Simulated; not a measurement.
# SnHClOF2 (SMILES [OH][Sn]([F])([F])[Cl]), step by step

Aim: a series of 87 runs (B3LYP/def2-SVP, UB3LYP/def2-SVP, PBE/def2-SVP, UPBE/def2-SVP, HF/def2-SVP, UHF/def2-SVP, MP2/def2-SVP, UMP2/def2-SVP, and more) of ClF2HOSn and its partners. 

Program for the calculation: unnamed code.

## 1. The molecule

The species is SnHClOF2 (6 atoms), meant as a singlet with charge 0. SMILES: `[OH][Sn]([F])([F])[Cl]`. The coordinates come from a PBE0-D4/def2-TZVP relaxation. This is one conformer, not always the lowest. The run starts from this shape.

Bond lengths: O1–Sn2 1.922 Å, Sn2–F3 1.884 Å, Sn2–F4 1.892 Å, Sn2–Cl5 2.279 Å, O1–H6 0.962 Å. Angles: O1–Sn2–F3 106.5°, O1–Sn2–F4 110.4°, O1–Sn2–Cl5 114.9°, F3–Sn2–F4 106.2°, F3–Sn2–Cl5 110.3°, F4–Sn2–Cl5 108.2°, Sn2–O1–H6 113.6°.

## 2. A geometry optimisation at B3LYP/def2-SVP (core potential, paw set gaussian, start density atoms) (run 1)

run.yaml reads:

```yaml
crystal:
  periodic: [false, false, false]
  atoms:
    - symbol: O
      position_ang: [-0.464000, 0.283900, 1.476300]
    - symbol: Sn
      position_ang: [0.252400, -0.175700, -0.247500]
    - symbol: F
      position_ang: [1.982500, -0.856500, 0.056700]
    - symbol: F
      position_ang: [-0.743300, -1.587100, -1.019700]
    - symbol: Cl
      position_ang: [0.329400, 1.540600, -1.744400]
    - symbol: H
      position_ang: [-1.315000, 0.730600, 1.432500]
basis:
  gaussian:
    orbitals: def2-SVP
hamiltonian:
  xc: {name: B3LYP}
relax: {}
```

Command:

```sh
$ dft run run.yaml --threads 1 --pin off --max-ram 3480MiB --events-out events.jsonl --progress --plain --runs-dir runs
```

The program printed:

```text
Warning: RAYON_NUM_THREADS=1 ignored (pool sized by the plan → 1); use --threads N
The last accepted step is kept in runs//last_step.txt (removed where the run ends without a failure and the disk answers)
[... 46 lines left out ...]
Total energy: -25846.01128967 eV, -949.8233958395 hartree
[... 6 lines left out ...]
Dipole moment:    -0.388575     0.407822     0.077986 e Å
```

It took 19 s on 1 thread of Intel Xeon 6975P-C (Granite Rapids), shared host; peak memory 0.22 GiB.

Step by step:

```
step  energy from the first frame kept (eV)  largest force (eV/Å)
   1                                 0.0000                1.0309
   2                                -0.0719                0.2355
   3                                -0.0742                0.0703
   4                                -0.0744                0.0203
   5                                -0.0745                0.0054
```

After the run. Bond lengths: O1–Sn2 1.962 Å, Sn2–F3 1.919 Å, Sn2–F4 1.926 Å, Sn2–Cl5 2.328 Å, O1–H6 0.970 Å. Angles: O1–Sn2–F3 106.5°, O1–Sn2–F4 110.6°, O1–Sn2–Cl5 114.8°, F3–Sn2–F4 106.2°, F3–Sn2–Cl5 110.2°, F4–Sn2–Cl5 108.2°, Sn2–O1–H6 111.9°.

## 3. The doublet cation: a geometry optimisation at UB3LYP/def2-SVP (core potential, paw set gaussian, start density atoms) (run 2)

input.yaml reads:

```yaml
crystal:
  periodic: [false, false, false]
  atoms:
    - symbol: O
      position_ang: [-0.464000, 0.283900, 1.476300]
    - symbol: Sn
      position_ang: [0.252400, -0.175700, -0.247500]
    - symbol: F
      position_ang: [1.982500, -0.856500, 0.056700]
    - symbol: F
      position_ang: [-0.743300, -1.587100, -1.019700]
    - symbol: Cl
      position_ang: [0.329400, 1.540600, -1.744400]
    - symbol: H
      position_ang: [-1.315000, 0.730600, 1.432500]
basis:
  gaussian:
    orbitals: def2-SVP
total_charge: 1
magnetization:
  spin_polarized: true
  initial_magnetization: 1
hamiltonian:
  xc: {name: B3LYP}
relax: {}
```

Command:

```sh
$ dft run input.yaml --threads 1 --pin off --max-ram 3480MiB --events-out events.jsonl --progress --plain --runs-dir runs
```

The program printed, shortened:

```text
Warning: RAYON_NUM_THREADS=1 ignored (pool sized by the plan → 1); use --threads N
[... 1 set-up line as earlier in the session ...]
[... 93 lines left out ...]
Total energy: -25834.62679669 eV, -949.4050234393 hartree
[... 6 lines left out ...]
Dipole moment:    -0.505179     0.458047     0.166979 e Å
```

Wall time 83 s (1 thread of Intel Xeon 6975P-C (Granite Rapids), shared host); peak memory 0.41 GiB.

Step by step:

```
step  energy from the first frame kept (eV)  largest force (eV/Å)
   1                                 0.0000                3.3107
   2                                -0.4768                1.2970
   3                                -0.5952                1.7535
   4                                -0.6817                0.9180
   5                                -0.7303                0.2280
   6                                -0.7348                0.2571
   7                                -0.7491                0.7636
   8                                -0.7621                0.6583
   9                                -0.7656                0.5550
  10                                -0.7835                0.1710
  11                                -0.7841                0.0821
  12                                -0.7843                0.0100
```

After the run. Bond lengths: O1–Sn2 2.087 Å, Sn2–F3 1.890 Å, Sn2–F4 1.894 Å, Sn2–Cl5 2.354 Å, O1–H6 0.988 Å. Angles: O1–Sn2–F3 110.0°, O1–Sn2–F4 111.4°, O1–Sn2–Cl5 72.8°, F3–Sn2–F4 117.9°, F3–Sn2–Cl5 118.5°, F4–Sn2–Cl5 116.7°, Sn2–O1–H6 118.7°.

Runs 3 to 65 aren't shown in full; the table further down has their settings and results.

## 4. OH: a single-point energy at U-r2SCAN/def2-SVP (paw set gaussian, start density atoms) (run 66)

input.yaml reads:

```yaml
crystal:
  periodic: [false, false, false]
  atoms:
    - {symbol: O, position_ang: [-0.455776, 0.279583, 1.476723]}
    - {symbol: H, position_ang: [-1.323224, 0.734917, 1.432077]}
basis:
  gaussian: {orbitals: def2-SVP}
total_charge: 0
magnetization: {spin_polarized: true, initial_magnetization: 1}
hamiltonian: {xc: r2scan}
```

Command:

```sh
$ dft run input.yaml --threads 1 --pin off --max-ram 3480MiB --events-out events.jsonl --progress --plain --runs-dir runs
```

The program printed:

```text
Warning: RAYON_NUM_THREADS=1 ignored (pool sized by the plan → 1); use --threads N
Functional definition: r2SCAN
  name "r2SCAN"
  parameter k0 = 0.174
  parameter k1 = 0.065
  parameter a1 = 4.9479
  exchange = r2scan_x(k0 = k0, k1 = k1, a1 = a1)
  correlation = r2scan_c
201 factors; their error is unknown
mean field evaluation 1: about -2056.8851 eV, gradient 1.7e1 eV
mean field evaluation 2: about -2056.3970 eV, gradient 2.1e1 eV
mean field evaluation 4: about -2057.9956 eV, gradient 7.6e-2 eV
mean field evaluation 8: about -2057.9907 eV, gradient 8.5e-4 eV
mean field -2057.99069720 eV, -75.6297631658 hartree, gradient 8.8e-6 eV, S^2 0.752641; 0 other end points of the search recorded, 0 dependent functions left out
reference -2057.99070095 eV, -75.6297633037 hartree; 5, 4 occupied and 14, 15 virtual orbitals, 201 factors
Total energy: -2057.99070095 eV, -75.6297633037 hartree
```

It took 0.32 s on 1 thread of Intel Xeon 6975P-C (Granite Rapids), shared host.

Runs 67 to 87 aren't shown in full; the table further down has their settings and results.

## 5. SnHOF2: the energy at USVWN5/def2-SVP (core potential, paw set gaussian, start density atoms) (run 88)

run.yaml reads:

```yaml
crystal:
  periodic: [false, false, false]
  atoms:
    - {symbol: O, position_ang: [-0.431691, 0.402539, 1.485108]}
    - {symbol: Sn, position_ang: [0.298877, -0.105347, -0.319436]}
    - {symbol: F, position_ang: [2.021202, -0.921178, 0.081244]}
    - {symbol: F, position_ang: [-0.793586, -1.581352, -0.993507]}
    - {symbol: H, position_ang: [-1.382201, 0.600539, 1.444890]}
basis:
  gaussian:
    orbitals: def2-SVP
magnetization:
  spin_polarized: true
  initial_magnetization: 1
hamiltonian:
  xc: {name: SVWN5}
```

Command:

```sh
$ dft run run.yaml --threads 1 --pin off --max-ram 3480MiB --events-out events.jsonl --progress --plain --runs-dir runs
```

The program printed:

```text
Warning: RAYON_NUM_THREADS=1 ignored (pool sized by the plan → 1); use --threads N
Functional definition: SVWN5
  name "SVWN5"
  exchange = slater_x
  correlation = vwn5_c
788 factors; their error is unknown
mean field evaluation 1: about -13255.3806 eV, gradient 5.2e1 eV
mean field evaluation 2: about -13152.3095 eV, gradient 1.5e2 eV
mean field evaluation 4: about -13263.8328 eV, gradient 2.1e1 eV
mean field evaluation 8: about -13265.4594 eV, gradient 1.8e-1 eV
mean field evaluation 16: about -13265.4311 eV, gradient 2.1e-4 eV
mean field -13265.43107452 eV, -487.4956003566 hartree, gradient 4.4e-5 eV, S^2 0.751154; 1 other end points of the search recorded, 0 dependent functions left out
reference -13265.43110792 eV, -487.4956015839 hartree; 25, 24 occupied and 48, 49 virtual orbitals, 788 factors
Total energy: -13265.43110792 eV, -487.4956015839 hartree
```

It took 0.87 s on 1 thread of Intel Xeon 6975P-C (Granite Rapids), shared host; peak memory 0.12 GiB.

## 6. Overview of the runs

```
run                                                                       level      task  broken bond   partner  energy (Eh)  wall time
  1      B3LYP/def2-SVP (core potential, paw set gaussian, start density atoms)  optimise            –      base  -949.823396       19 s
  2     UB3LYP/def2-SVP (core potential, paw set gaussian, start density atoms)  optimise            –    cation  -949.405023       83 s
  3     UB3LYP/def2-SVP (core potential, paw set gaussian, start density atoms)  optimise            –     anion  -949.895237       89 s
  4     UB3LYP/def2-SVP (core potential, paw set gaussian, start density atoms)  optimise       (2, 1)  fragment  -874.031061       14 s
  5                     UB3LYP/def2-SVP (paw set gaussian, start density atoms)  optimise       (2, 1)  fragment   -75.667432     0.63 s
  6     UB3LYP/def2-SVP (core potential, paw set gaussian, start density atoms)  optimise       (6, 1)  fragment  -949.129932       71 s
  7     UB3LYP/def2-SVP (core potential, paw set gaussian, start density atoms)  optimise       (5, 2)  fragment  -489.694997       22 s
  8        PBE/def2-SVP (core potential, paw set gaussian, start density atoms)    energy            –      base  -949.290134      1.3 s
  9       UPBE/def2-SVP (core potential, paw set gaussian, start density atoms)    energy            –    cation  -948.885677      4.8 s
 10       UPBE/def2-SVP (core potential, paw set gaussian, start density atoms)    energy            –     anion  -949.357837      2.4 s
 11       UPBE/def2-SVP (core potential, paw set gaussian, start density atoms)    energy       (2, 1)  fragment  -873.576423      1.9 s
 12                       UPBE/def2-SVP (paw set gaussian, start density atoms)    energy       (2, 1)  fragment   -75.581457     0.18 s
 13                       UPBE/def2-SVP (paw set gaussian, start density atoms)    energy       (6, 1)  fragment    -0.498629     0.08 s
 14       UPBE/def2-SVP (core potential, paw set gaussian, start density atoms)    energy       (6, 1)  fragment  -948.598224       11 s
 15                       UPBE/def2-SVP (paw set gaussian, start density atoms)    energy       (5, 2)  fragment  -459.797020     0.18 s
 16       UPBE/def2-SVP (core potential, paw set gaussian, start density atoms)    energy       (5, 2)  fragment  -489.364680      1.6 s
 17      B3LYP/def2-SVP (core potential, paw set gaussian, start density atoms)    energy            –      base  -949.823393      1.9 s
 18     UB3LYP/def2-SVP (core potential, paw set gaussian, start density atoms)    energy            –    cation  -949.405019      4.8 s
 19     UB3LYP/def2-SVP (core potential, paw set gaussian, start density atoms)    energy            –     anion  -949.895234      3.9 s
 20     UB3LYP/def2-SVP (core potential, paw set gaussian, start density atoms)    energy       (2, 1)  fragment  -874.031059      2.3 s
 21                     UB3LYP/def2-SVP (paw set gaussian, start density atoms)    energy       (2, 1)  fragment   -75.667432     0.22 s
 22                     UB3LYP/def2-SVP (paw set gaussian, start density atoms)    energy       (6, 1)  fragment    -0.501259     0.08 s
 23     UB3LYP/def2-SVP (core potential, paw set gaussian, start density atoms)    energy       (6, 1)  fragment  -949.129927      9.3 s
 24                     UB3LYP/def2-SVP (paw set gaussian, start density atoms)    energy       (5, 2)  fragment  -460.006005     0.18 s
 25     UB3LYP/def2-SVP (core potential, paw set gaussian, start density atoms)    energy       (5, 2)  fragment  -489.694995      2.1 s
 26         HF/def2-SVP (core potential, paw set gaussian, start density atoms)    energy            –      base  -946.897956     0.87 s
 27        UHF/def2-SVP (core potential, paw set gaussian, start density atoms)    energy            –    cation  -946.500428      7.2 s
 28        UHF/def2-SVP (core potential, paw set gaussian, start density atoms)    energy            –     anion  -946.943156      2.2 s
 29        UHF/def2-SVP (core potential, paw set gaussian, start density atoms)    energy       (2, 1)  fragment  -871.488764     0.93 s
 30                        UHF/def2-SVP (paw set gaussian, start density atoms)    energy       (2, 1)  fragment   -75.324693     0.08 s
 31                        UHF/def2-SVP (paw set gaussian, start density atoms)    energy       (6, 1)  fragment    -0.499278     0.04 s
 32        UHF/def2-SVP (core potential, paw set gaussian, start density atoms)    energy       (6, 1)  fragment  -946.255227      8.1 s
 33                        UHF/def2-SVP (paw set gaussian, start density atoms)    energy       (5, 2)  fragment  -459.319303     0.06 s
 34        UHF/def2-SVP (core potential, paw set gaussian, start density atoms)    energy       (5, 2)  fragment  -487.479573        1 s
 35        MP2/def2-SVP (core potential, paw set gaussian, start density atoms)    energy            –      base  -947.704033      1.3 s
 36       UMP2/def2-SVP (core potential, paw set gaussian, start density atoms)    energy            –    cation  -947.266495      6.3 s
 37       UMP2/def2-SVP (core potential, paw set gaussian, start density atoms)    energy            –     anion  -947.744256      2.8 s
 38       UMP2/def2-SVP (core potential, paw set gaussian, start density atoms)    energy       (2, 1)  fragment  -872.084284     0.91 s
 39                       UMP2/def2-SVP (paw set gaussian, start density atoms)    energy       (2, 1)  fragment   -75.473552     0.06 s
 41       UMP2/def2-SVP (core potential, paw set gaussian, start density atoms)    energy       (6, 1)  fragment  -947.006428      8.7 s
 42                       UMP2/def2-SVP (paw set gaussian, start density atoms)    energy       (5, 2)  fragment  -459.428240     0.08 s
 43       UMP2/def2-SVP (core potential, paw set gaussian, start density atoms)    energy       (5, 2)  fragment  -488.139488      1.3 s
 44    wB97M-V/def2-SVP (core potential, paw set gaussian, start density atoms)    energy            –      base  -949.605005      6.9 s
 45  U-wB97M-V/def2-SVP (core potential, paw set gaussian, start density atoms)    energy            –    cation  -949.177868       18 s
 46  U-wB97M-V/def2-SVP (core potential, paw set gaussian, start density atoms)    energy            –     anion  -949.665996       12 s
 47  U-wB97M-V/def2-SVP (core potential, paw set gaussian, start density atoms)    energy       (2, 1)  fragment  -873.828720      7.8 s
 48                  U-wB97M-V/def2-SVP (paw set gaussian, start density atoms)    energy       (2, 1)  fragment   -75.638759     0.48 s
 49                  U-wB97M-V/def2-SVP (paw set gaussian, start density atoms)    energy       (6, 1)  fragment    -0.491712     0.12 s
 50  U-wB97M-V/def2-SVP (core potential, paw set gaussian, start density atoms)    energy       (6, 1)  fragment  -948.913736       45 s
 51                  U-wB97M-V/def2-SVP (paw set gaussian, start density atoms)    energy       (5, 2)  fragment  -459.967660      0.8 s
 52  U-wB97M-V/def2-SVP (core potential, paw set gaussian, start density atoms)    energy       (5, 2)  fragment  -489.501299      8.7 s
 53    CCSD(T)/def2-SVP (core potential, paw set gaussian, start density atoms)    energy            –      base  -947.737694       10 s
 54   UCCSD(T)/def2-SVP (core potential, paw set gaussian, start density atoms)    energy            –    cation  -947.317802       50 s
 55   UCCSD(T)/def2-SVP (core potential, paw set gaussian, start density atoms)    energy            –     anion  -947.781515       38 s
 56   UCCSD(T)/def2-SVP (core potential, paw set gaussian, start density atoms)    energy       (2, 1)  fragment  -872.113264       11 s
 57                   UCCSD(T)/def2-SVP (paw set gaussian, start density atoms)    energy       (2, 1)  fragment   -75.490173      0.2 s
 58                        UHF/def2-SVP (paw set gaussian, start density atoms)    energy       (6, 1)  fragment    -0.499278     0.06 s
 59   UCCSD(T)/def2-SVP (core potential, paw set gaussian, start density atoms)    energy       (6, 1)  fragment  -947.047172       33 s
 60                   UCCSD(T)/def2-SVP (paw set gaussian, start density atoms)    energy       (5, 2)  fragment  -459.445994     0.18 s
 61   UCCSD(T)/def2-SVP (core potential, paw set gaussian, start density atoms)    energy       (5, 2)  fragment  -488.161981       14 s
 62     r2SCAN/def2-SVP (core potential, paw set gaussian, start density atoms)    energy            –      base  -949.679158      2.8 s
 63   U-r2SCAN/def2-SVP (core potential, paw set gaussian, start density atoms)    energy            –    cation  -949.263639      6.6 s
 64   U-r2SCAN/def2-SVP (core potential, paw set gaussian, start density atoms)    energy            –     anion  -949.749665      5.7 s
 65   U-r2SCAN/def2-SVP (core potential, paw set gaussian, start density atoms)    energy       (2, 1)  fragment  -873.921456      3.3 s
 66                   U-r2SCAN/def2-SVP (paw set gaussian, start density atoms)    energy       (2, 1)  fragment   -75.629763     0.32 s
 67                   U-r2SCAN/def2-SVP (paw set gaussian, start density atoms)    energy       (6, 1)  fragment    -0.499209     0.16 s
 68   U-r2SCAN/def2-SVP (core potential, paw set gaussian, start density atoms)    energy       (6, 1)  fragment  -948.987871       22 s
 69                   U-r2SCAN/def2-SVP (paw set gaussian, start density atoms)    energy       (5, 2)  fragment  -459.959987     0.44 s
 70   U-r2SCAN/def2-SVP (core potential, paw set gaussian, start density atoms)    energy       (5, 2)  fragment  -489.589733        3 s
 71    PBE0-D4/def2-SVP (core potential, paw set gaussian, start density atoms)    energy            –      base  -949.332784        2 s
 72   UPBE0-D4/def2-SVP (core potential, paw set gaussian, start density atoms)    energy            –    cation  -948.911532      4.5 s
 73   UPBE0-D4/def2-SVP (core potential, paw set gaussian, start density atoms)    energy            –     anion  -949.400377      3.6 s
 74   UPBE0-D4/def2-SVP (core potential, paw set gaussian, start density atoms)    energy       (2, 1)  fragment  -873.615097      2.2 s
 75                   UPBE0-D4/def2-SVP (paw set gaussian, start density atoms)    energy       (2, 1)  fragment   -75.587731      0.2 s
 76                   UPBE0-D4/def2-SVP (paw set gaussian, start density atoms)    energy       (6, 1)  fragment    -0.500291     0.08 s
 77   UPBE0-D4/def2-SVP (core potential, paw set gaussian, start density atoms)    energy       (6, 1)  fragment  -948.640036       11 s
 78                   UPBE0-D4/def2-SVP (paw set gaussian, start density atoms)    energy       (5, 2)  fragment  -459.838528     0.18 s
 79   UPBE0-D4/def2-SVP (core potential, paw set gaussian, start density atoms)    energy       (5, 2)  fragment  -489.362243      2.1 s
 80      SVWN5/def2-SVP (core potential, paw set gaussian, start density atoms)    energy            –      base  -946.131710     0.74 s
 81     USVWN5/def2-SVP (core potential, paw set gaussian, start density atoms)    energy            –    cation  -945.718427      2.2 s
 82     USVWN5/def2-SVP (core potential, paw set gaussian, start density atoms)    energy            –     anion  -946.197088      1.1 s
 83     USVWN5/def2-SVP (core potential, paw set gaussian, start density atoms)    energy       (2, 1)  fragment  -870.873791      1.6 s
 84                     USVWN5/def2-SVP (paw set gaussian, start density atoms)    energy       (2, 1)  fragment   -75.097433     0.14 s
 85                     USVWN5/def2-SVP (paw set gaussian, start density atoms)    energy       (6, 1)  fragment    -0.477468     0.06 s
 86     USVWN5/def2-SVP (core potential, paw set gaussian, start density atoms)    energy       (6, 1)  fragment  -945.432698      5.7 s
 87                     USVWN5/def2-SVP (paw set gaussian, start density atoms)    energy       (5, 2)  fragment  -458.486443     0.12 s
 88     USVWN5/def2-SVP (core potential, paw set gaussian, start density atoms)    energy       (5, 2)  fragment  -487.495602     0.87 s
```

## 7. Results

| quantity | value |
| --- | --- |
| SnHOF2, run 88: total energy | -487.49560 Eh |
| SnHOF2, run 88: ⟨S²⟩ | 0.751 |
| adiabatic electron affinity (to the doublet anion, shapes relaxed at B3LYP/def2-SVP, no zero-point term), PBE/def2-SVP | 1.842 eV |
| adiabatic electron affinity (to the doublet anion, shapes relaxed at B3LYP/def2-SVP, no zero-point term), r2SCAN/def2-SVP | 1.919 eV |
| adiabatic electron affinity (to the doublet anion, shapes relaxed at B3LYP/def2-SVP, no zero-point term), SVWN5/def2-SVP | 1.779 eV |
| dissociation energy of the Sn2–O1 bond into doublet SnClF2 and doublet OH (shapes relaxed at B3LYP/def2-SVP, no zero-point term), B3LYP/def2-SVP | 3.399 eV |
| dissociation energy of the H6–O1 bond into doublet H and doublet SnClOF2 (shapes relaxed at B3LYP/def2-SVP, no zero-point term), HF/def2-SVP | 3.903 eV |
| dissociation energy of the Sn2–O1 bond into doublet SnClF2 and doublet OH (shapes relaxed at B3LYP/def2-SVP, no zero-point term), HF/def2-SVP | 2.299 eV |
| adiabatic ionisation energy (to the doublet cation, shapes relaxed at B3LYP/def2-SVP, no zero-point term), HF/def2-SVP | 10.817 eV |
| adiabatic ionisation energy (to the doublet cation, shapes relaxed at B3LYP/def2-SVP, no zero-point term), r2SCAN/def2-SVP | 11.307 eV |

At PBE/def2-SVP: the adiabatic electron affinity (to the doublet anion, shapes relaxed at B3LYP/def2-SVP, no zero-point term) is 1.84 eV (178 kJ/mol). At r2SCAN/def2-SVP: the adiabatic electron affinity (to the doublet anion, shapes relaxed at B3LYP/def2-SVP, no zero-point term) is 1.92 eV (44 kcal/mol). At SVWN5/def2-SVP: the adiabatic electron affinity (to the doublet anion, shapes relaxed at B3LYP/def2-SVP, no zero-point term) is 1.78 eV (41 kcal/mol). At B3LYP/def2-SVP: the dissociation energy of the Sn2–O1 bond into doublet SnClF2 and doublet OH (shapes relaxed at B3LYP/def2-SVP, no zero-point term) is 3.40 eV (328 kJ/mol). At HF/def2-SVP: the dissociation energy of the H6–O1 bond into doublet H and doublet SnClOF2 (shapes relaxed at B3LYP/def2-SVP, no zero-point term) is 3.90 eV (90 kcal/mol). At HF/def2-SVP: the dissociation energy of the Sn2–O1 bond into doublet SnClF2 and doublet OH (shapes relaxed at B3LYP/def2-SVP, no zero-point term) is 2.30 eV (222 kJ/mol). Totals of different functionals can't be ranked against each other. All runs together took 12 min, the longest 89 s.
